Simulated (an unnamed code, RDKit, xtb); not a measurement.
# C5H8ClNO: ranking a sample of isomers, part 2 of 2

A sample of isomers of C5H8ClNO is drawn. Aim: find which of them has the lowest free energy at 298.15 K, then its properties. The sample is small against all isomers, and the most stable one of this formula need not be in it.

xtb, the unnamed code and PySCF; isolated molecules.

**6. Ranking at PBE0-D3(BJ)/def2-SVP**

```tsv
label	spin	r2SCAN-D4/def2-SVP (kcal/mol)	PBE0-D3(BJ)/def2-SVP, relaxed (kcal/mol)	time
c399b	singlet	0.0	0.0	48 s
c011b	singlet	4.1	3.5	22 s
c918b	singlet	5.7	4.8	67 s
c185c	singlet	6.9	6.0	44 s
c710a	singlet	6.9	6.6	17 s
c834c	singlet	10.1	9.2	28 s
```

c399b: Bond lengths: C1–C2 1.488 Å, C2–C3 1.351 Å, C3–C4 1.502 Å, C3–C5 1.506 Å, C2–Cl6 1.751 Å, C5–N7 1.363 Å, C5–O8 1.218 Å, C1–H9 1.094 Å, C1–H10 1.102 Å, C1–H11 1.101 Å, C4–H12 1.105 Å, C4–H13 1.096 Å, C4–H14 1.101 Å, N7–H15 1.011 Å, N7–H16 1.008 Å. Some angles: C1–C2–C3 129.3°, C1–C2–Cl6 111.5°, C3–C2–Cl6 119.2°, C2–C3–C4 122.8°, C2–C3–C5 120.0°, C4–C3–C5 117.2°, C3–C5–N7 114.2°, C3–C5–O8 125.2°, N7–C5–O8 120.5°, C2–C1–H9 110.5°.

c011b: Bond lengths: C1–C2 1.508 Å, C3–C4 1.344 Å, C4–C5 1.487 Å, C5–Cl6 1.826 Å, C2–N7 1.383 Å, C3–N7 1.378 Å, C2–O8 1.209 Å, C1–H9 1.095 Å, C1–H10 1.101 Å, C1–H11 1.101 Å, N7–H12 1.016 Å, C3–H13 1.093 Å, C4–H14 1.092 Å, C5–H15 1.101 Å, C5–H16 1.096 Å. Some angles: C1–C2–N7 114.1°, C1–C2–O8 123.8°, N7–C2–O8 122.1°, C3–C4–C5 124.3°, C4–C3–N7 124.5°, C4–C5–Cl6 113.9°, C2–N7–C3 122.4°, C2–C1–H9 108.8°, C2–C1–H10 110.4°, C2–C1–H11 111.0°.

c918b: Bond lengths: C1–C2 1.520 Å, C2–C3 1.525 Å, C3–C4 1.495 Å, C4–C5 1.333 Å, C5–Cl6 1.735 Å, C1–N7 1.358 Å, C1–O8 1.215 Å, N7–H9 1.009 Å, N7–H10 1.011 Å, C2–H11 1.104 Å, C2–H12 1.103 Å, C3–H13 1.100 Å, C3–H14 1.100 Å, C4–H15 1.094 Å, C5–H16 1.092 Å. Some angles: C1–C2–C3 112.4°, C2–C1–N7 114.9°, C2–C1–O8 122.6°, N7–C1–O8 122.5°, C2–C3–C4 112.4°, C3–C4–C5 126.0°, C4–C5–Cl6 123.5°, C1–C2–H11 107.5°, C1–C2–H12 110.0°, C3–C2–H11 110.0°.

c185c: Bond lengths: C1–C2 1.522 Å, C2–C3 1.527 Å, C3–C4 1.499 Å, C4–C5 1.333 Å, C5–Cl6 1.728 Å, C1–N7 1.356 Å, C1–O8 1.215 Å, N7–H9 1.009 Å, N7–H10 1.012 Å, C2–H11 1.104 Å, C2–H12 1.103 Å, C3–H13 1.101 Å, C3–H14 1.100 Å, C4–H15 1.096 Å, C5–H16 1.093 Å. Some angles: C1–C2–C3 111.0°, C2–C1–N7 115.4°, C2–C1–O8 122.1°, N7–C1–O8 122.6°, C2–C3–C4 112.4°, C3–C4–C5 122.8°, C4–C5–Cl6 123.2°, C1–C2–H11 106.8°, C1–C2–H12 111.0°, C3–C2–H11 109.9°.

**7. Harmonic analysis of the finalists**

The lowest few in one piece go on as finalists (c834c drops out). In this search the thermal terms come from GFN2-xTB at its own nearest minimum. The first, c399b:

start.xyz reads:

```xyz
16
c399b
C     -2.268773    -1.141767     1.656145
C     -0.953223    -0.446729     1.654665
C     -0.361921     0.263854     0.668919
C      0.986583     0.906964     0.825530
C     -1.049155     0.419782    -0.662492
Cl    -0.122339    -0.642831     3.183323
N     -0.226636     0.818406    -1.672946
O     -2.235417     0.232623    -0.867440
H     -2.757622    -1.040762     0.682306
H     -2.915200    -0.697991     2.430133
H     -2.128564    -2.200759     1.922476
H      1.770037     0.344800     0.286297
H      1.288326     0.944567     1.878020
H      0.979686     1.935097     0.432368
H     -0.639093     0.898400    -2.592531
H      0.773665     0.894455    -1.576215
```

Command:

```
$ xtb start.xyz --gfn 2 --ohess tight
```

Output, shortened:

```text
* xtb version 6.7.1
[...]
          :  # basis functions                  46          :
[...]
          :  # electrons                        46          :
[...]
          :  Hamiltonian                  GFN2-xTB          :
[...]
          :  net charge                          0          :
          :  unpaired electrons                  0          :
[...]
   *** convergence criteria satisfied after 12 iterations ***
[...]
   *** GEOMETRY OPTIMIZATION CONVERGED AFTER 17 ITERATIONS ***
[...]
   *** convergence criteria satisfied after 3 iterations ***
[...]
         ::                     SUMMARY                     ::
         :::::::::::::::::::::::::::::::::::::::::::::::::::::
         :: total energy             -26.316973741958 Eh    ::
         :: gradient norm              0.000392468241 Eh/a0 ::
         :: HOMO-LUMO gap              3.759205616323 eV    ::
         ::.................................................::
         :: SCC energy               -26.620101146804 Eh    ::
         :: -> isotropic ES            0.046389484721 Eh    ::
         :: -> anisotropic ES          0.000766638528 Eh    ::
         :: -> anisotropic XC          0.008120750647 Eh    ::
         :: -> dispersion             -0.012031621233 Eh    ::
         :: repulsion energy           0.303127404846 Eh    ::
         :: add. restraining           0.000000000000 Eh    ::
         :: total charge              -0.000000000000 e     ::
         :::::::::::::::::::::::::::::::::::::::::::::::::::::
[...]
        23        2.0000           -0.3947610             -10.7420 (HOMO)
        24                         -0.2566130              -6.9828 (LUMO)
[...]
molecular dipole:
                 x           y           z       tot (Debye)
 q only:        0.899       0.042      -0.703
   full:        1.239      -0.008      -0.651       3.559
molecular quadrupole (traceless):
[...]
          | TOTAL ENERGY              -26.316973741996 Eh   |
          | TOTAL ENTHALPY            -26.183650242404 Eh   |
          | TOTAL FREE ENERGY         -26.229107023098 Eh   |
          | GRADIENT NORM               0.000392262434 Eh/α |
[...]
```

**8. Thermal terms of the finalists**

As xtb prints them, at 298.15 K, with its own treatment of low modes:

```tsv
label	SMILES	spin	lowest mode (cm⁻¹)	zero-point (kcal/mol)	G − E (kcal/mol)
c399b	C/C(Cl)=C(/C)C(N)=O	singlet	50	77.0	55.1
c011b	CC(=O)N/C=C\CCl	singlet	56	77.1	54.8
c918b	NC(=O)CC/C=C\Cl	singlet	17	77.2	55.0
c185c	NC(=O)CC/C=C/Cl	singlet	24	77.1	54.9
c710a	C=C(Cl)NC(=O)CC	singlet	36	77.0	55.0
```

**9. Energies at the top level**

Each finalist gets a single point at CCSD(T)/def2-SVP + MP2/def2-TZVPP - MP2/def2-SVP.

c399b, CCSD(T)/def2-SVP:

input.yaml reads:

```yaml
basis:
  gaussian: {orbitals: def2-SVP}
crystal:
  periodic: [false, false, false]
  atoms:
    - {symbol: C, position_ang: [-2.268773, -1.141767, 1.656145]}
    - {symbol: C, position_ang: [-0.953223, -0.446729, 1.654665]}
    - {symbol: C, position_ang: [-0.361921, 0.263854, 0.668919]}
    - {symbol: C, position_ang: [0.986583, 0.906964, 0.825530]}
    - {symbol: C, position_ang: [-1.049155, 0.419782, -0.662492]}
    - {symbol: Cl, position_ang: [-0.122339, -0.642831, 3.183323]}
    - {symbol: "N", position_ang: [-0.226636, 0.818406, -1.672946]}
    - {symbol: O, position_ang: [-2.235417, 0.232623, -0.867440]}
    - {symbol: H, position_ang: [-2.757622, -1.040762, 0.682306]}
    - {symbol: H, position_ang: [-2.915200, -0.697991, 2.430133]}
    - {symbol: H, position_ang: [-2.128564, -2.200759, 1.922476]}
    - {symbol: H, position_ang: [1.770037, 0.344800, 0.286297]}
    - {symbol: H, position_ang: [1.288326, 0.944567, 1.878020]}
    - {symbol: H, position_ang: [0.979686, 1.935097, 0.432368]}
    - {symbol: H, position_ang: [-0.639093, 0.898400, -2.592531]}
    - {symbol: H, position_ang: [0.773665, 0.894455, -1.576215]}
correlation: {method: ccsd_t, frozen_orbitals: {O: 1, "N": 1, Cl: 5, C: 1, H: 0}}
```

Command:

```
$ dft run input.yaml --threads 4 --pin off --max-ram 7830MiB --events-out events.jsonl --progress --plain --runs-dir runs
```

Output, shortened:

```text
Warning: RAYON_NUM_THREADS=4 ignored (pool sized by the plan → 4); use --threads N
Functional definition: HF
  name "HF"
[...]
1578 factors; integrals over basis functions are off by at most 1.5e-3 eV
[...]
mean field -21290.79374015 eV, -782.4222385322 hartree, gradient 1.3e-6 eV, S^2 0.000000; 0 other end points of the search recorded, 0 dependent functions left out; unrestricted orbitals would lower it
12 core orbitals not correlated: weight in the atoms' cores, before any rotation towards them, 1.000 or more for the frozen orbitals, at most 0.000 for the correlated occupied ones
reference -21290.79374015 eV, -782.4222385322 hartree; 23, 23 occupied and 121, 121 virtual orbitals, 1578 factors
second order -31.68040478 eV of doubles, -0.00000000 eV of singles
cycle   1  -32.31845405 eV  change   -6.4e-1 eV  update   1.4e-1
[...]
cycle  10  -33.36598432 eV  change   -1.1e-5 eV  update   2.1e-5
perturbative correction -1.16059537 eV, -0.0426510932 hartree
Total energy: -21325.32031984 eV, -783.6910669327 hartree
```

It took 52 s on 4 threads of Arm Neoverse V1, shared host; peak memory 1.6 GiB.

**10. c399b at MP2/def2-TZVPP**

input.yaml reads:

```yaml
crystal:
  periodic: [false, false, false]
  atoms:
    - symbol: C
      position_ang: [-2.268773, -1.141767, 1.656145]
    - symbol: C
      position_ang: [-0.953223, -0.446729, 1.654665]
    - symbol: C
      position_ang: [-0.361921, 0.263854, 0.668919]
    - symbol: C
      position_ang: [0.986583, 0.906964, 0.825530]
    - symbol: C
      position_ang: [-1.049155, 0.419782, -0.662492]
    - symbol: Cl
      position_ang: [-0.122339, -0.642831, 3.183323]
    - symbol: "N"
      position_ang: [-0.226636, 0.818406, -1.672946]
    - symbol: O
      position_ang: [-2.235417, 0.232623, -0.867440]
    - symbol: H
      position_ang: [-2.757622, -1.040762, 0.682306]
    - symbol: H
      position_ang: [-2.915200, -0.697991, 2.430133]
    - symbol: H
      position_ang: [-2.128564, -2.200759, 1.922476]
    - symbol: H
      position_ang: [1.770037, 0.344800, 0.286297]
    - symbol: H
      position_ang: [1.288326, 0.944567, 1.878020]
    - symbol: H
      position_ang: [0.979686, 1.935097, 0.432368]
    - symbol: H
      position_ang: [-0.639093, 0.898400, -2.592531]
    - symbol: H
      position_ang: [0.773665, 0.894455, -1.576215]
basis:
  gaussian:
    orbitals: def2-TZVPP
correlation:
  method: mp2
  frozen_orbitals: {O: 1, "N": 1, Cl: 5, C: 1, H: 0}
```

Command:

```
$ dft run input.yaml --threads 4 --pin off --max-ram 7830MiB --events-out events.jsonl --progress --plain --runs-dir runs
```

Output:

```text
Warning: RAYON_NUM_THREADS=4 ignored (pool sized by the plan → 4); use --threads N
[... 2 set-up lines as earlier in the session ...]
  exchange = exact_x
  correlation = 0
2230 factors; integrals over basis functions are off by at most 1.1e-3 eV
mean field evaluation 1: about -21298.4962 eV, gradient 5.1e1 eV
mean field evaluation 2: about -21298.9360 eV, gradient 5.1e1 eV
mean field evaluation 4: about -21304.9466 eV, gradient 6.6e0 eV
mean field evaluation 8: about -21305.0880 eV, gradient 6.4e-1 eV
mean field evaluation 16: about -21305.0908 eV, gradient 7.3e-6 eV
mean field -21305.09079807 eV, -782.9476457198 hartree, gradient 7.3e-6 eV, S^2 0.000000; 0 other end points of the search recorded, 0 dependent functions left out; unrestricted orbitals would lower it
12 core orbitals not correlated: weight in the atoms' cores, before any rotation towards them, 1.000 or more for the frozen orbitals, at most 0.000 for the correlated occupied ones
reference -21305.09079807 eV, -782.9476457198 hartree; 23, 23 occupied and 336, 336 virtual orbitals, 2230 factors
second order -39.64021519 eV of doubles, -0.00000000 eV of singles
Total energy: -21344.73101326 eV, -784.4043967588 hartree
```

Run time: 14 s. Hardware: 4 threads of Arm Neoverse V1, shared host; peak memory 1.5 GiB.

**11. c011b at CCSD(T)/def2-SVP**

input.yaml reads:

```yaml
crystal:
  periodic: [false, false, false]
  atoms:
    - {symbol: C, position_ang: [1.230301, 1.746641, -1.001331]}
    - {symbol: C, position_ang: [0.047629, 1.070271, -1.647513]}
    - {symbol: C, position_ang: [-0.985000, -1.092063, -1.984452]}
    - {symbol: C, position_ang: [-1.129901, -2.405088, -1.736463]}
    - {symbol: C, position_ang: [-0.344312, -3.158912, -0.724313]}
    - {symbol: Cl, position_ang: [1.459304, -3.112901, -1.003801]}
    - {symbol: "N", position_ang: [-0.026113, -0.289165, -1.404988]}
    - {symbol: O, position_ang: [-0.779786, 1.650301, -2.312136]}
    - {symbol: H, position_ang: [1.239797, 2.801192, -1.297642]}
    - {symbol: H, position_ang: [1.159882, 1.678284, 0.095388]}
    - {symbol: H, position_ang: [2.173996, 1.268937, -1.306649]}
    - {symbol: H, position_ang: [0.739134, -0.744901, -0.915734]}
    - {symbol: H, position_ang: [-1.623276, -0.557634, -2.692067]}
    - {symbol: H, position_ang: [-1.881328, -2.951901, -2.309079]}
    - {symbol: H, position_ang: [-0.470533, -2.753419, 0.291037]}
    - {symbol: H, position_ang: [-0.612381, -4.221476, -0.707244]}
basis:
  gaussian:
    orbitals: def2-SVP
correlation:
  method: ccsd_t
  frozen_orbitals: {O: 1, "N": 1, Cl: 5, C: 1, H: 0}
```

Command:

```
$ dft run input.yaml --threads 4 --pin off --max-ram 7830MiB --events-out events.jsonl --progress --plain --runs-dir runs
```

Output, shortened:

```text
Warning: RAYON_NUM_THREADS=4 ignored (pool sized by the plan → 4); use --threads N
[... 2 set-up lines as earlier in the session ...]
[...]
1578 factors; integrals over basis functions are off by at most 1.2e-3 eV
[...]
mean field -21290.87614943 eV, -782.4252670174 hartree, gradient 2.2e-6 eV, S^2 0.000000; 0 other end points of the search recorded, 0 dependent functions left out
12 core orbitals not correlated: weight in the atoms' cores, before any rotation towards them, 1.000 or more for the frozen orbitals, at most 0.000 for the correlated occupied ones
reference -21290.87614943 eV, -782.4252670174 hartree; 23, 23 occupied and 121, 121 virtual orbitals, 1578 factors
second order -31.35699279 eV of doubles, -0.00000000 eV of singles
cycle   1  -32.11004215 eV  change   -7.5e-1 eV  update   1.4e-1
[...]
cycle   9  -33.15622560 eV  change   -3.5e-5 eV  update   3.9e-5
perturbative correction -1.12344514 eV, -0.0412858475 hartree
Total energy: -21325.15582017 eV, -783.6850216814 hartree
```

It took 50 s on 4 threads of Arm Neoverse V1, shared host; peak memory 1.6 GiB.

For c399b, c185c the log finds that unrestricted Hartree-Fock orbitals lie lower, a sign to watch the closed-shell reference there.

**12. Free energies and the winner**

Energies in kcal/mol from c399b; G adds the thermal terms to the CCSD(T)/def2-SVP + MP2/def2-TZVPP - MP2/def2-SVP energy. The columns left of the relaxed level are at the tight-binding geometries.

```tsv
label	SMILES	spin	GFN2-xTB	HF/STO-3G	r2SCAN-D4/def2-SVP	PBE0-D3(BJ)/def2-SVP	HF/def2-SVP	MP2/def2-SVP	CCSD(T)/def2-SVP + MP2/def2-TZVPP - MP2/def2-SVP	G	share at equilibrium	T1
c399b	C/C(Cl)=C(/C)C(N)=O	singlet	0.0	0.0	0.0	0.0	0.0	0.0	0.0	0.0	98.3 %	0.013
c918b	NC(=O)CC/C=C\Cl	singlet	8.3	4.4	5.7	4.8	-1.1	4.4	2.7	2.6	1.2 %	0.013
c185c	NC(=O)CC/C=C/Cl	singlet	8.0	5.5	6.9	6.0	0.1	5.2	3.5	3.3	0.4 %	0.013
c011b	CC(=O)N/C=C\CCl	singlet	0.8	-4.1	4.1	3.5	-1.9	5.6	4.0	3.7	0.2 %	0.013
c710a	C=C(Cl)NC(=O)CC	singlet	0.5	-1.2	6.9	6.6	2.6	7.1	7.0	6.9	< 0.1 %	0.013
```

Lowest found: c399b, `C/C(Cl)=C(/C)C(N)=O`, a singlet. Bond lengths: C1–C2 1.488 Å, C2–C3 1.351 Å, C3–C4 1.502 Å, C3–C5 1.506 Å, C2–Cl6 1.751 Å, C5–N7 1.363 Å, C5–O8 1.218 Å, C1–H9 1.094 Å, C1–H10 1.102 Å, C1–H11 1.101 Å, C4–H12 1.105 Å, C4–H13 1.096 Å, C4–H14 1.101 Å, N7–H15 1.011 Å, N7–H16 1.008 Å. Some angles: C1–C2–C3 129.3°, C1–C2–Cl6 111.5°, C3–C2–Cl6 119.2°, C2–C3–C4 122.8°, C2–C3–C5 120.0°, C4–C3–C5 117.2°, C3–C5–N7 114.2°, C3–C5–O8 125.2°, N7–C5–O8 120.5°, C2–C1–H9 110.5°.

```xyz
16

C    -2.2688   -1.1418    1.6561
C    -0.9532   -0.4467    1.6547
C    -0.3619    0.2639    0.6689
C     0.9866    0.9070    0.8255
C    -1.0492    0.4198   -0.6625
Cl   -0.1223   -0.6428    3.1833
N    -0.2266    0.8184   -1.6729
O    -2.2354    0.2326   -0.8674
H    -2.7576   -1.0408    0.6823
H    -2.9152   -0.6980    2.4301
H    -2.1286   -2.2008    1.9225
H     1.7700    0.3448    0.2863
H     1.2883    0.9446    1.8780
H     0.9797    1.9351    0.4324
H    -0.6391    0.8984   -2.5925
H     0.7737    0.8945   -1.5762
```

**13. Summary of results**

The summary covers parts 1 to 2.

| quantity | value |
| --- | --- |
| lowest structure found | C/C(Cl)=C(/C)C(N)=O, singlet |
| next finalist | NC(=O)CC/C=C\Cl, singlet, 2.6 kcal/mol higher in G |
| share at equilibrium, among the finalists | 98.3 % |
| funnel | 43 starts, 42 minima at GFN2-xTB, 18 screening runs, 6 relaxed, 5 ranked |

In words: The search ends on `C/C(Cl)=C(/C)C(N)=O`. The margin, 2.6 kcal/mol, is modest. GFN2-xTB, r2SCAN-D4/def2-SVP, PBE0-D3(BJ)/def2-SVP and MP2/def2-SVP already put its bonding pattern lowest among the structures in one piece; HF/STO-3G and HF/def2-SVP favour the singlet CC(=O)N/C=C\CCl. 20 minima inside the window were never screened. Lowest found is not proven lowest: the search is finite, and each finalist counts with one conformer. Only 14 drawn patterns were tried, so whole families of isomers are missing, and the result ranks this sample alone.
